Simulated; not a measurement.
# BaY3Si: what a guessed cell relaxes into, part 2 of 2

The task: take a trial cell of BaY3Si to zero force and stress.

DFT PBE, scalar-relativistic, plane waves, PAW. Earlier steps stand in the parts before.

## (4) Final relaxation

The end of the coarse run is made exact in the group found at a tolerance of 0.06 Å and reduced to its primitive cell.

Contents of input.yaml:

```yaml
crystal:
  lattice:
    - [5.5227175049, 0.0, 0.0]
    - [0.0, 5.5227175049, 0.0]
    - [0.0, 0.0, 5.5227175049]
  atoms:
    - { symbol: Ba, position: [0.5, 0.5, 0.5] }
    - { symbol: "Y", position: [0.0, 0.5, 0.5] }
    - { symbol: "Y", position: [0.5, 0.0, 0.5] }
    - { symbol: "Y", position: [0.5, 0.5, 0.0] }
    - { symbol: Si, position: [0.0, 0.0, 0.0] }
basis:
  ecutwfc: 420
kpoints:
  mp_grid: { grid: [8, 8, 8] }
hamiltonian:
  xc: pbe
scf:
  occupations: { method: gaussian, width: 0.1 }
output:
  forces: true
  stress: true
  eigenvalues: true
  write_density: true
  write_potential: true
  elf: true
  volumetric_format: npy
relax:
  adjacent_minimum: "off"
  f_tol: 0.01
  max_steps: 80
  cell: { stress_tol: 0.05 }
```

Launch:

```console
> dft run input.yaml --threads 1 --pin off --max-ram 2560MiB --backend cpu --events-out ev --progress --plain --runs-dir out
```

The program printed:

```text
Warning: RAYON_NUM_THREADS=1 ignored (pool sized by the plan → 1); use --threads N
Engine: dft, aarch64-unknown-linux-gnu
Pseudopotentials: kind: paw
Pseudopotential: Ba, paw, valence charge 10, recommended cutoff 420 eV (normal), Ba.paw
Pseudopotential: Y, paw, valence charge 11, recommended cutoff 420 eV (normal), Y.paw
Pseudopotential: Si, paw, valence charge 4, recommended cutoff 420 eV (normal), Si.paw
Functional definition: PBE
  parameter kappa = 0.804
  parameter beta = 0.06672455060314922
  exchange = pbe_x(kappa = kappa, mu = beta*pi^2/3)
  correlation = pbe_c(beta = beta)
Crystal: 5 atoms, lattice volume = 168.445 Å³
Basis set: ecut = 420 eV, 3287 PW (Γ), exchange–correlation on 80×80×80 points (8 copies of the dense FFT grid, shifted against one another)
Bands: 29, of which v1, the nominal top of the filled ones, is band 24 counted from 1 (23 counted from 0)
Symmetry: 48 space group operations
Space group: Pm-3m (ITA 221), of the structure as read, at distance tolerance 5.5e-5 Å
k-points: 35 of 512
Non-local potential: Ba, projectors of the file, l = 0: 3, l = 1: 2, l = 2: 2, l = 3: 2
Non-local potential: Y, projectors of the file, l = 0: 3, l = 1: 2, l = 2: 2, l = 3: 1
Non-local potential: Si, projectors of the file, l = 0: 2, l = 1: 2, l = 2: 2
PAW form: soft (Blöchl's): semilocal exchange-correlation on the pseudo side does not see the compensation charge
PAW one-centre angular grid: Ba, 194 points (default); XC on 64 Gauss nodes
PAW one-centre angular grid: Y, 590 points (default); XC on 64 Gauss nodes
PAW one-centre angular grid: Si, 110 points (default); XC on 64 Gauss nodes
Initial density: superposition of atomic densities (neutral atoms: chi_scale 0, normalization atom), corrected by the library's trained network
Initial wavefunctions: pseudopotential atomic-orbital guess
Functional: x = pbe(κ = 0.804, μ = 0.2195149727645171), c = pbe(β = 0.06672455060314922)
SCF iter   1: F=—  HF=-18124.790586 eV  |F-HF|=—  |Δ(HF+E_count)|=         —  Δρ=8.15e-3  dr2=3.39e-1  ethr=1.77e-3  ⟨swp⟩=7.1  Hψ=5063  notcnv=0
preconditioner: auto → Kerker (q_TF=auto, 2.205 Å⁻¹)  [metal: Δε(μ)=0.034 eV  Ē_g=2.923 eV  σ=0.100 eV  W_gap=0.19  n_scr=26 (ndim 8)  ℏωp=11.1 eV  f_vac=0.000  D(μ)=4.48/eV (n_scr^D=26)]
SCF iter   2: F=—  HF=-18124.730383 eV  |F-HF|=—  |Δ(HF+E_count)|=   6.02e-2  Δρ=4.27e-3  dr2=7.69e-2  ethr=7.22e-4  ⟨swp⟩=2.0  Hψ=1431  notcnv=0  defer=15
SCF iter   3: F=—  HF=-18124.715059 eV  |F-HF|=—  |Δ(HF+E_count)|=   1.53e-2  Δρ=1.32e-3  dr2=4.57e-3  ethr=1.64e-4  ⟨swp⟩=3.0  Hψ=1915  notcnv=0  defer=15
SCF iter   4: F=—  HF=-18124.715007 eV  |F-HF|=—  |Δ(HF+E_count)|=   5.12e-5  Δρ=2.88e-4  dr2=2.15e-4  ethr=9.72e-6  ⟨swp⟩=2.0  Hψ=1197  notcnv=0  defer=15
SCF iter   5: F=—  HF=-18124.715031 eV  |F-HF|=—  |Δ(HF+E_count)|=   2.35e-5  Δρ=7.46e-5  dr2=1.36e-5  ethr=4.58e-7  ⟨swp⟩=2.1  Hψ=1585  notcnv=0  defer=15
SCF iter   6: F=—  HF=-18124.715035 eV  |F-HF|=—  |Δ(HF+E_count)|=   3.86e-6  Δρ=2.02e-5  dr2=1.10e-6  ethr=2.88e-8  ⟨swp⟩=2.0  Hψ=1578  notcnv=0  defer=22
SCF iter   7: F=-18124.715035 eV  HF=-18124.715035 eV  |F-HF|=1.72e-8  |Δ(HF+E_count)|=   4.23e-7  Δρ=5.22e-6  dr2=7.46e-8  ethr=2.13e-10  ⟨swp⟩=14.0  Hψ=8388  notcnv=0
SCF 1 converged in 7 iterations: F = -18124.715035 eV  dr2 = 7.46e-8
relax step   1: F+E_penalty+E_count = -18124.71503518 eV  Δ(F+E_penalty+E_count) = +0.000e0 eV  max|allowed force component| = 2.493e-29 eV/Å  Δτ_max = 0.0000 Å  P = +0.278 GPa  Ω = 168.445 Å³  (7 SCF iters, dr2 threshold 1.00e-7 eV, accepted)
Crystal: 5 atoms, lattice volume = 169.626 Å³
Initial density: handed on by an earlier stage of this run
Initial wavefunctions: those handed on with the density
iter 1 solved again at ethr=6.18e-6 eV; its pass at ethr=3.10e-3 eV (dr2=2.91e-3 eV) is discarded
SCF iter   1: F=—  HF=-18124.716802 eV  |F-HF|=—  |Δ(HF+E_count)|=         —  Δρ=6.16e-4  dr2=3.10e-3  ethr=6.18e-6  ⟨swp⟩=2.3  Hψ=5352  notcnv=0
preconditioner: auto → Kerker (q_TF=auto, 2.203 Å⁻¹)  [metal: Δε(μ)=0.001 eV  Ē_g=2.822 eV  σ=0.100 eV  W_gap=0.01  n_scr=26 (ndim 8)  ℏωp=11.0 eV  f_vac=0.000  D(μ)=5.07/eV (n_scr^D=32)]
SCF iter   2: F=—  HF=-18124.716384 eV  |F-HF|=—  |Δ(HF+E_count)|=   4.18e-4  Δρ=2.73e-4  dr2=5.60e-4  ethr=6.18e-6  ⟨swp⟩=1.8  Hψ=1089  notcnv=0
SCF iter   3: F=—  HF=-18124.716285 eV  |F-HF|=—  |Δ(HF+E_count)|=   9.87e-5  Δρ=8.15e-5  dr2=2.60e-5  ethr=1.19e-6  ⟨swp⟩=2.0  Hψ=1167  notcnv=0
SCF iter   4: F=—  HF=-18124.716278 eV  |F-HF|=—  |Δ(HF+E_count)|=   7.23e-6  Δρ=2.23e-5  dr2=1.35e-6  ethr=5.53e-8  ⟨swp⟩=2.2  Hψ=1634  notcnv=0
SCF iter   5: F=-18124.716278 eV  HF=-18124.716278 eV  |F-HF|=1.60e-8  |Δ(HF+E_count)|=   3.31e-8  Δρ=4.96e-6  dr2=5.90e-8  ethr=4.12e-10  ⟨swp⟩=11.4  Hψ=8744  notcnv=0
SCF 2 converged in 5 iterations: F = -18124.716278 eV  dr2 = 5.90e-8
  Residual-converged pass: ⟨swp⟩=1.0  Hψ=1155  notcnv=0  max |occ|·‖R‖ = 7.0e-9 eV (tolerance 1.0e-8 eV)  dr2=5.90e-8  dr2_onsite=1.56e-9  max |Δocc| = 5.0e-11
relax step   2: F+E_penalty+E_count = -18124.71627814 eV  Δ(F+E_penalty+E_count) = -1.243e-3 eV  max|allowed force component| = 1.618e-29 eV/Å  Δτ_max = 0.0000 Å  P = +0.070 GPa  Ω = 169.626 Å³  energy of the carried Pulay correction = -3.374e-5 eV  (5 SCF iters, dr2 threshold 1.94e-7 eV, accepted)
Crystal: 5 atoms, lattice volume = 170.023 Å³
iter 1 solved again at ethr=7.01e-7 eV; its pass at ethr=3.10e-3 eV (dr2=3.29e-4 eV) is discarded
SCF iter   1: F=—  HF=-18124.716418 eV  |F-HF|=—  |Δ(HF+E_count)|=         —  Δρ=2.07e-4  dr2=3.53e-4  ethr=7.01e-7  ⟨swp⟩=2.3  Hψ=5375  notcnv=0
preconditioner: auto → Kerker (q_TF=auto, 2.202 Å⁻¹)  [metal: Δε(μ)=0.012 eV  Ē_g=2.813 eV  σ=0.100 eV  W_gap=0.07  n_scr=26 (ndim 8)  ℏωp=11.0 eV  f_vac=0.000  D(μ)=5.11/eV (n_scr^D=32)]
SCF iter   2: F=—  HF=-18124.716370 eV  |F-HF|=—  |Δ(HF+E_count)|=   4.76e-5  Δρ=9.09e-5  dr2=6.30e-5  ethr=7.01e-7  ⟨swp⟩=1.8  Hψ=1088  notcnv=0
SCF iter   3: F=—  HF=-18124.716356 eV  |F-HF|=—  |Δ(HF+E_count)|=   1.37e-5  Δρ=2.77e-5  dr2=3.01e-6  ethr=1.34e-7  ⟨swp⟩=2.0  Hψ=1165  notcnv=0
SCF iter   4: F=—  HF=-18124.716354 eV  |F-HF|=—  |Δ(HF+E_count)|=   2.13e-6  Δρ=7.32e-6  dr2=1.49e-7  ethr=6.40e-9  ⟨swp⟩=2.2  Hψ=1654  notcnv=0
SCF iter   5: F=-18124.716354 eV  HF=-18124.716354 eV  |F-HF|=2.36e-9  |Δ(HF+E_count)|=   5.71e-9  Δρ=1.75e-6  dr2=7.29e-9  ethr=2.58e-11  ⟨swp⟩=9.4  Hψ=7413  notcnv=0
SCF 3 converged in 5 iterations: F = -18124.716354 eV  dr2 = 7.29e-9
relax step   3: F+E_penalty+E_count = -18124.71635434 eV  Δ(F+E_penalty+E_count) = -7.620e-5 eV  max|allowed force component| = 6.179e-30 eV/Å  Δτ_max = 0.0000 Å  P = +0.001 GPa  Ω = 170.023 Å³  energy of the carried Pulay correction = -4.504e-5 eV  (5 SCF iters, dr2 threshold 1.21e-8 eV, accepted)
Initial wavefunctions: pseudopotential atomic-orbital guess (no wavefunctions were taken with the density)
iter 1 solved again at ethr=7.13e-7 eV; its pass at ethr=3.10e-3 eV (dr2=3.35e-4 eV) is discarded
SCF iter   1: F=—  HF=-18124.716400 eV  |F-HF|=—  |Δ(HF+E_count)|=         —  Δρ=4.90e-6  dr2=2.34e-8  ethr=7.13e-7  ⟨swp⟩=3.2  Hψ=8040  notcnv=0
eigensolver tolerance schedule: the retry pair's looser diagonalisation over-reported the residual by 14297.54 of it (diagonalisation noise at an unbounded share of the residual, at the tolerance the schedule requests for it); recorded, not acted on — ethr = c·dr2/N_el stays at c = 1.0e-1
preconditioner: auto → Kerker (q_TF=auto, 2.202 Å⁻¹)  [metal: Δε(μ)=0.015 eV  Ē_g=2.811 eV  σ=0.100 eV  W_gap=0.08  n_scr=26 (ndim 8)  ℏωp=11.0 eV  f_vac=0.000  D(μ)=5.12/eV (n_scr^D=32)]
SCF iter   2: F=—  HF=-18124.716397 eV  |F-HF|=—  |Δ(HF+E_count)|=   3.61e-6  Δρ=2.69e-6  dr2=7.88e-9  ethr=4.98e-11  ⟨swp⟩=3.5  Hψ=2497  notcnv=0
SCF iter   3: F=—  HF=-18124.716397 eV  |F-HF|=—  |Δ(HF+E_count)|=   3.41e-8  Δρ=1.46e-6  dr2=2.67e-9  ethr=1.68e-11  ⟨swp⟩=1.1  Hψ=1020  notcnv=0
SCF iter   4: F=—  HF=-18124.716397 eV  |F-HF|=—  |Δ(HF+E_count)|=   1.01e-8  Δρ=5.10e-7  dr2=7.42e-10  ethr=5.68e-12  ⟨swp⟩=2.0  Hψ=1286  notcnv=0
SCF iter   5: F=—  HF=-18124.716397 eV  |F-HF|=—  |Δ(HF+E_count)|=   1.03e-9  Δρ=2.00e-7  dr2=1.80e-10  ethr=1.58e-12  ⟨swp⟩=1.1  Hψ=1021  notcnv=0
SCF iter   6: F=-18124.716397 eV  HF=-18124.716397 eV  |F-HF|=7.28e-12  |Δ(HF+E_count)|=    0.00e0  Δρ=7.63e-8  dr2=2.28e-11  ethr=1.00e-12  ⟨swp⟩=5.9  Hψ=5353  notcnv=0
SCF 4 converged in 6 iterations: F = -18124.716397 eV  dr2 = 2.28e-11
relax step   4: F+E_penalty+E_count = -18124.71639679 eV  Δ(F+E_penalty+E_count) = -4.245e-5 eV  max|allowed force component| = 4.549e-30 eV/Å  Δτ_max = 0.0000 Å  P = +0.001 GPa  Ω = 170.023 Å³  stress off target by 1.25e-3 GPa  SCF on the basis re-selected at this cell (its energy is not comparable with the rows above)  (6 SCF iters)
basis re-selected at this cell: Δ(F+E_penalty+E_count) = -4.245e-5 eV, ΔP = +0.000 GPa vs the last step (what re-selecting the basis moved, of the pressure what is left beyond the Pulay correction that the steps carried, after the strain that the cell walked since its last selection, with what the two solves' SCF thresholds leave and, on support functions, any second-order correction that the steps lacked; it is no measure of the basis error at this ecutwfc). This SCF's stress stands 1.25e-3 GPa from its target on what of the cell is left free (relax.cell.stress_tol is 5.00e-2 GPa) and its largest allowed force component is 4.55e-30 eV/Å (relax.f_tol is 1.00e-2 eV/Å): within both
SCF converged after 6 iterations
Free energy (F): -18124.716397 eV
Harris-Foulkes:  -18124.716397 eV  (|F-HF|=7.28e-12)
Internal energy: -18124.690777 eV  (E = F + TS)
E sigma→0 (E₀):  -18124.703587 eV
Entropy (-TS):   -0.025620 eV (-5.124 meV/atom)
Fermi energy:    8.072060 eV
--- Per-component energies (eV) ---
  E_band       = -463.726021
  E_kinetic    = 1130.802987
  E_local      = -2851.919837  (includes V_loc(G=0)·N_el)
  E_nonlocal   = 236.598932
  E_hartree    = 999.516859
  E_xc         = -742.686020
  E_vxc        = -779.774060  (∫ρ·V_xc dr)
  E_paw        = -14215.569238  (= ΣΔE_a)
  E_vpaw       = -198.467915  (= ΣTr[D̂ρ^β])
  E_aug_tail   = 0.000015  (compensation charges beyond the density's cutoff)
  E_ewald      = -2681.434475
  E_smearing   = -0.025620  (= −TS)
  E_closure    = -0.000000  (closes the sum)
  Σ components = -18124.716397   (vs F -18124.716397, Δ=0.00e0)
--- Forces (eV/Å), atoms counted from 1 ---
  atom   1  Ba     0.00000000     0.00000000     0.00000000
  atom   2  Y     -0.00000000    -0.00000000     0.00000000
  atom   3  Y      0.00000000    -0.00000000    -0.00000000
  atom   4  Y      0.00000000     0.00000000     0.00000000
  atom   5  Si    -0.00000000     0.00000000     0.00000000
  max |Σ_I F_I| component: 3.88e-30 eV/Å
--- Stress (GPa, compression-positive) ---
        0.001255      -0.000000      -0.000000
       -0.000000       0.001255      -0.000000
       -0.000000      -0.000000       0.001255
  P = ⅓ Tr σ = 0.0013 GPa (0.013 kbar)
--- Band table (eV; the first three rows and the last of 35) ---
  k-point 0: bands = ["-35.1413", "-35.1084", "-35.1084", "-19.8449", "-15.6002", "-15.6002", "-15.6002", "-15.0680", "-15.0680", "-15.0680", "-15.0657", "-15.0657", "-15.0657", "-4.8375", "-4.8375", "-4.8375", "1.3429", "6.0676", "6.0676", "6.0676", "6.8417", "7.0382", "7.0382", "7.7437", "7.7437", "7.7437", "8.0766", "8.0766", "9.9083"]
  k-point 1: bands = ["-35.1401", "-35.1094", "-35.1084", "-19.8696", "-15.5981", "-15.5981", "-15.5357", "-15.0692", "-15.0692", "-15.0689", "-15.0664", "-15.0664", "-15.0660", "-4.9741", "-4.8436", "-4.8436", "1.3796", "6.0854", "6.1289", "6.1289", "6.4839", "7.0910", "7.2199", "7.7572", "7.7696", "7.7696", "8.1125", "8.6546", "9.8954"]
  k-point 2: bands = ["-35.1370", "-35.1122", "-35.1084", "-19.9273", "-15.5931", "-15.5931", "-15.3782", "-15.0735", "-15.0735", "-15.0720", "-15.0667", "-15.0667", "-15.0666", "-5.2943", "-4.8583", "-4.8583", "1.4717", "5.8912", "6.1300", "6.2699", "6.2699", "7.2189", "7.6639", "7.8970", "7.8970", "8.0611", "8.2315", "9.5089", "9.8669"]
  k-point 34: bands = ["-35.1183", "-35.1183", "-35.1183", "-20.2914", "-15.3307", "-15.3307", "-15.1530", "-15.1530", "-15.1530", "-15.0096", "-15.0096", "-15.0096", "-14.7436", "-5.8114", "-5.8114", "-5.8114", "1.7266", "6.5931", "6.5931", "6.5931", "7.6060", "7.6060", "7.6060", "8.8254", "8.8254", "8.8254", "9.2187", "10.4218", "10.4218"]
--- Relaxed structure (3 steps of the walk, 3 accepted, 1 SCFs on fresh bases) ---
  F+E_penalty+E_count = -18124.71639679 eV   max|allowed force component| = 4.549e-30 eV/Å   (the final SCF, on the basis selected at the relaxed cell)
  cell:  # Å, volume = 170.0231 Å³
    - [5.539909651064461, -3.515825237019407e-34, -1.2839532962581572e-34]
    - [-3.515825237019407e-34, 5.539909651064461, 0.0]
    - [-9.629649721936178e-35, 0.0, 5.539909651064461]
  atoms:
    - { symbol: Ba, position: [0.5, 0.5, 0.5] }
    - { symbol: Y, position: [-8.718216813513803e-37, 0.5, 0.5] }
    - { symbol: Y, position: [0.5, -1.044369722129346e-37, 0.5] }
    - { symbol: Y, position: [0.5, 0.5, -1.8617025487688364e-37] }
    - { symbol: Si, position: [5.812144543448189e-37, -2.1795542035033253e-37, -4.54073792576034e-39] }
```

Wall time 41 s (1 thread of Arm Neoverse V2, shared host); peak memory 0.5 GiB.

Relaxation path:

```
step  E - E(step 1) (eV/cell)  largest force component (eV/Å)  pressure (GPa)  volume (Å³)
   1                   0.0000                          0.0000            0.28       168.45
   2                  -0.0012                          0.0000            0.07       169.63
   3                  -0.0013                          0.0000            0.00       170.02
   4                  -0.0014                          0.0000            0.00       170.02
```

Step 1 is the start. Step 4 repeats the geometry before it on a plane-wave basis chosen anew for that cell, so its energy need not be comparable with the rows above.

|  | before | after | change |
| --- | --- | --- | --- |
| a (Å) | 5.523 | 5.540 | +0.3 % |
| b (Å) | 5.523 | 5.540 | +0.3 % |
| c (Å) | 5.523 | 5.540 | +0.3 % |
| volume (Å³/atom) | 33.69 | 34.00 | +0.9 % |
| shortest distance (Å) | 2.761 | 2.770 | +0.3 % |
| space group (0.01 Å) | Pm-3m | Pm-3m | same |

The run keeps the 48 symmetry operations of the start, so it could not have lowered the symmetry.

Density in a lattice plane of the grid's cell (edges 5.54 and 5.54 Å, at 0.500 of the third edge), which holds Ba and Y.

Ten even steps from ' ' (0.03 e/Å³) to '@' (3.55 e/Å³):
```
                ..==%%@@@@@@%%==..              
                ..::++##%%##++::..              
                  ..::------::..                
                      ......                    
                                                
                    ..........                  
--::....        ....::------::....        ....::
%%##++::..    ....::----------::....    ..::++##
@@@@%%==::    ..::----::..::----::..    ::==%%@@
%%@@@@++::..  ..::--::..  ..::--::..  ..::++@@@@
@@@@%%==::    ..::----::..::----::..    ::==%%@@
%%##++::..    ....::----------::....    ..::++##
--::....        ....::------::....        ....::
                    ..........                  
                                                
                      ......                    
                  ..::------::..                
                ..::++##%%##++::..              
                ..==%%@@@@@@%%==..              
                ::++@@@@%%@@@@++::              
```
Columns run along the first of these edges and rows up along the second, over one cell in 24 and 20 even steps from the bottom left corner. Atoms in the plane (fractional): Ba at (0.50, 0.50), Y at (1.00, 0.50), Y at (0.50, 1.00).

ELF in the same plane.

Ten even steps from '0' (0.03) to '9' (0.84):
```
111110016998789961001111
112221014899999841012221
111232112467776421123211
001233321122222112333210
000123332222222223332100
332112233466766433221123
887421236899999863212478
999731248997679984213799
789951258951015985215998
369951269830003896215996
789951258951015985215998
999731248997679984213799
887421236899999863212478
332112233466766433221123
000123332222222223332100
001233321122222112333210
111232112467776421123211
112221014899999841012221
111110016998789961001111
111100027996369972000111
```
Columns run along the first of these edges and rows up along the second, over one cell in 24 and 20 even steps from the bottom left corner. Atoms in the plane (fractional): Ba at (0.50, 0.50), Y at (1.00, 0.50), Y at (0.50, 1.00).

Both are smooth fields of the valence electrons: close to the nuclei they are not physical.

The highest ELF values outside the cores: 0.83 in the shell around Si, 1.0 Å from Si; 0.45 between the atoms, 2.4 Å from Y.

## (5) Summary of results

The summary covers parts 1 to 2. Changes of volume or cell count from the first structure of part 1.

| quantity | value |
| --- | --- |
| symmetry at the end (tolerance 0.05 Å) | space group Pm-3m (No. 221) |
| conventional cell | a = 5.540 Å, b = 5.540 Å, c = 5.540 Å, α = 90.00°, β = 90.00°, γ = 90.00° |
| volume | 34.00 Å³/atom |
| energy over the elements | +1.33 eV/atom |
| gap on the mesh | none (metal) |

**Reading.** The space group Pm-3m (No. 221) is kept, and the volume per atom grows by 30.2 % from the first guess. The formation energy is positive, so the separate elements lie lower. No finished test with a distortion of lower symmetry is shown, so the end may be a saddle point.
